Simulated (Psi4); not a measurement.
# U-revPBE/aug-cc-pVDZ run of BCl2O (SMILES [O]B(Cl)Cl)

What is the vertical ionisation energy of BCl2O at U-revPBE/aug-cc-pVDZ? 

The calculation is run with Psi4 1.11.

### 1 The system as given

The species is BCl2O (4 atoms), meant as a doublet with charge 0. SMILES: `[O]B(Cl)Cl`. Geometry: relaxed at PBE0-D4/def2-TZVP.

Bond lengths: O1–B2 1.328 Å, B2–Cl3 1.744 Å, B2–Cl4 1.744 Å. Angles: O1–B2–Cl3 117.7°, O1–B2–Cl4 117.7°, Cl3–B2–Cl4 124.6°.

### 2 Energy and forces at U-revPBE/aug-cc-pVDZ

bcl2o.in reads:

```
memory 1.6 GB

molecule {
  0 2
  O      0.159300    -1.173100    -0.780100
  B      0.021500    -0.075700    -0.045700
  Cl    -1.514200     0.187800     0.737800
  Cl     1.388900     1.000900     0.067700
  symmetry c1
}

set {
  basis                aug-cc-pVDZ
  reference            uks
  puream               true
  e_convergence        1e-09
  d_convergence        1e-08
  scf_type             pk
  dft_radial_points    99
  dft_spherical_points 590
  maxiter              200
}

E, wfn = gradient('revpbe', return_wfn=True)
print_variables()
```

On the command line:

```console
$ psi4 -n 1 bcl2o.in bcl2o.out
```

bcl2o.out:

```text
[...]
  Running in c1 symmetry.
[...]
  Nuclear repulsion =  171.614520346409535
[...]
  Multiplicity = 2
[...]
  Nalpha       = 24
  Nbeta        = 23
[...]
    Number of basis functions: 100
[...]
   @UKS iter   1: -1019.82672780137841    2.75029e-01   9.86740e-03 ADIIS/DIIS
[...]
   @UKS iter  14: -1020.36274119656105   -5.68434e-12   3.11609e-09 DIIS
[...]
   @S^2 Observed:                7.534982573E-01
[...]
    Orbital Energies [Eh]
    ---------------------
    Alpha Occupied:
       1A   -100.734937     2A   -100.734934     3A    -18.864322
       4A     -9.222928     5A     -9.222919     6A     -7.039316
       7A     -7.039312     8A     -7.032344     9A     -7.032341
      10A     -7.031594    11A     -7.031591    12A     -6.639851
      13A     -0.963351    14A     -0.812091    15A     -0.792400
      16A     -0.480899    17A     -0.448129    18A     -0.414480
      19A     -0.387417    20A     -0.346241    21A     -0.330749
      22A     -0.321065    23A     -0.315172    24A     -0.304945
    Alpha Virtual:
      25A     -0.053455    26A     -0.024771    27A      0.009464
[...]
  @UKS Final Energy: -1020.36274119656105
   => Energetics <=
    Nuclear Repulsion Energy =            171.6145203464095346
    One-Electron Energy =               -1748.2117719375867182
    Two-Electron Energy =                 625.1628769941542032
    DFT Exchange-Correlation Energy =     -68.9283665995380659
    Empirical Dispersion Energy =           0.0000000000000000
    VV10 Nonlocal Energy =                  0.0000000000000000
    Total Energy =                      -1020.3627411965610463
[...]
 Multipole Moments:
 ------------------------------------------------------------------------------------
     Multipole            Electronic (a.u.)      Nuclear  (a.u.)        Total (a.u.)
 ------------------------------------------------------------------------------------
 L = 1.  Multiply by 2.5417464519 to convert [e a0] to [Debye]
 Dipole X            :         -0.0941489            0.0491758           -0.0449731
 Dipole Y            :          0.7496020           -0.3916392            0.3579628
 Dipole Z            :          0.5016443           -0.2620850            0.2395593
 Magnitude           :                                                    0.4330688
[...]
  -Total Gradient:
     Atom            X                  Y                   Z
    ------   -----------------  -----------------  -----------------
       1       -0.000789271291     0.006275435368     0.004201421563
       2       -0.000909554697     0.007203974167     0.004820385946
       3        0.015170231162    -0.002730955193    -0.007817841189
       4       -0.013471317274    -0.010749158628    -0.001204434968
[...]
```

It took 45 s on 1 thread of Intel Xeon 6975P-C (Granite Rapids), shared host; peak memory 0.79 GiB.

### 3 The singlet cation, same level

calc.inp reads:

```
memory 1600 MB

molecule {
  1 1
  O      0.159300    -1.173100    -0.780100
  B      0.021500    -0.075700    -0.045700
  Cl    -1.514200     0.187800     0.737800
  Cl     1.388900     1.000900     0.067700
  symmetry c1
  no_reorient
  no_com
}

set puream true
set e_convergence 1e-09
set d_convergence 1e-08
set scf_type pk
set dft_radial_points 99
set dft_spherical_points 590

gradient("revpbe/aug-cc-pVDZ")
```

On the command line:

```console
$ psi4 -n 1 calc.inp calc.out
```

calc.out:

```text
[...]
  Running in c1 symmetry.
[...]
  Nuclear repulsion =  171.614520346409535
[...]
  Multiplicity = 1
[...]
  Nalpha       = 23
  Nbeta        = 23
[...]
    Number of basis functions: 100
[...]
   @RKS iter   1: -1019.32326636712105    7.78490e-01   1.00782e-02 ADIIS/DIIS
[...]
   @RKS iter  16: -1019.92812732576851   -1.29603e-11   7.42397e-09 DIIS
[...]
    Orbital Energies [Eh]
    ---------------------
    Doubly Occupied:
       1A   -101.021278     2A   -101.021273     3A    -19.136770
       4A     -9.505309     5A     -9.505301     6A     -7.322158
       7A     -7.322153     8A     -7.317566     9A     -7.317562
      10A     -7.311416    11A     -7.311411    12A     -6.894731
      13A     -1.203804    14A     -1.071959    15A     -1.053806
      16A     -0.730094    17A     -0.693083    18A     -0.659754
      19A     -0.630713    20A     -0.586858    21A     -0.583052
      22A     -0.569419    23A     -0.558542
[...]
  @RKS Final Energy: -1019.92812732576851
   => Energetics <=
    Nuclear Repulsion Energy =            171.6145203464095346
    One-Electron Energy =               -1735.5587246998397859
    Two-Electron Energy =                 612.5493786608701612
    DFT Exchange-Correlation Energy =     -68.5333016332084952
    Empirical Dispersion Energy =           0.0000000000000000
    VV10 Nonlocal Energy =                  0.0000000000000000
    Total Energy =                      -1019.9281273257685143
[...]
 Multipole Moments:
 ------------------------------------------------------------------------------------
     Multipole            Electronic (a.u.)      Nuclear  (a.u.)        Total (a.u.)
 ------------------------------------------------------------------------------------
 L = 1.  Multiply by 2.5417464519 to convert [e a0] to [Debye]
 Dipole X            :          1.3286555           -1.4138931           -0.0852376
 Dipole Y            :        -18.8784963           19.7374335            0.8589372
 Dipole Z            :        -13.0675087           13.6517595            0.5842508
 Magnitude           :                                                    1.0422991
[...]
  -Total Gradient:
     Atom            X                  Y                   Z
    ------   -----------------  -----------------  -----------------
       1        0.001049160430    -0.008351357678    -0.005588362844
       2       -0.000652089165     0.005150777524     0.003447089464
       3        0.010322489804     0.004545657716    -0.001358689875
       4       -0.010719458934    -0.001345884220     0.003499426097
[...]
```

It took 38 s on 1 thread of Intel Xeon 6975P-C (Granite Rapids), shared host; peak memory 0.79 GiB.

### 4 Results

Level: U-revPBE/aug-cc-pVDZ.

| quantity | value |
| --- | --- |
| doublet BCl2O: total energy | -1020.36274 Eh |
| doublet BCl2O: dipole moment | 1.10 D |
| doublet BCl2O: HOMO energy (highest over α and β) | -8.23 eV |
| doublet BCl2O: LUMO energy (lowest over α and β) | -6.88 eV |
| doublet BCl2O: ⟨S²⟩ | 0.753 |
| doublet BCl2O: largest force on an atom | 0.889 eV/Å |
| singlet cation: total energy | -1019.92813 Eh |
| singlet cation: HOMO energy | -15.20 eV |
| singlet cation: LUMO energy | -15.04 eV |
| singlet cation: HOMO–LUMO gap | 0.16 eV |
| singlet cation: largest force on an atom | 0.584 eV/Å |
| vertical ionisation energy (to the singlet cation) | 11.826 eV |

What this shows: Removing an electron at fixed nuclei costs 11.83 eV (273 kcal/mol). The largest force (doublet BCl2O) is 0.89 eV/Å: the shape isn't a stationary point for this species at this level. Only the singlet of the ionised species was computed; a triplet could lie lower.
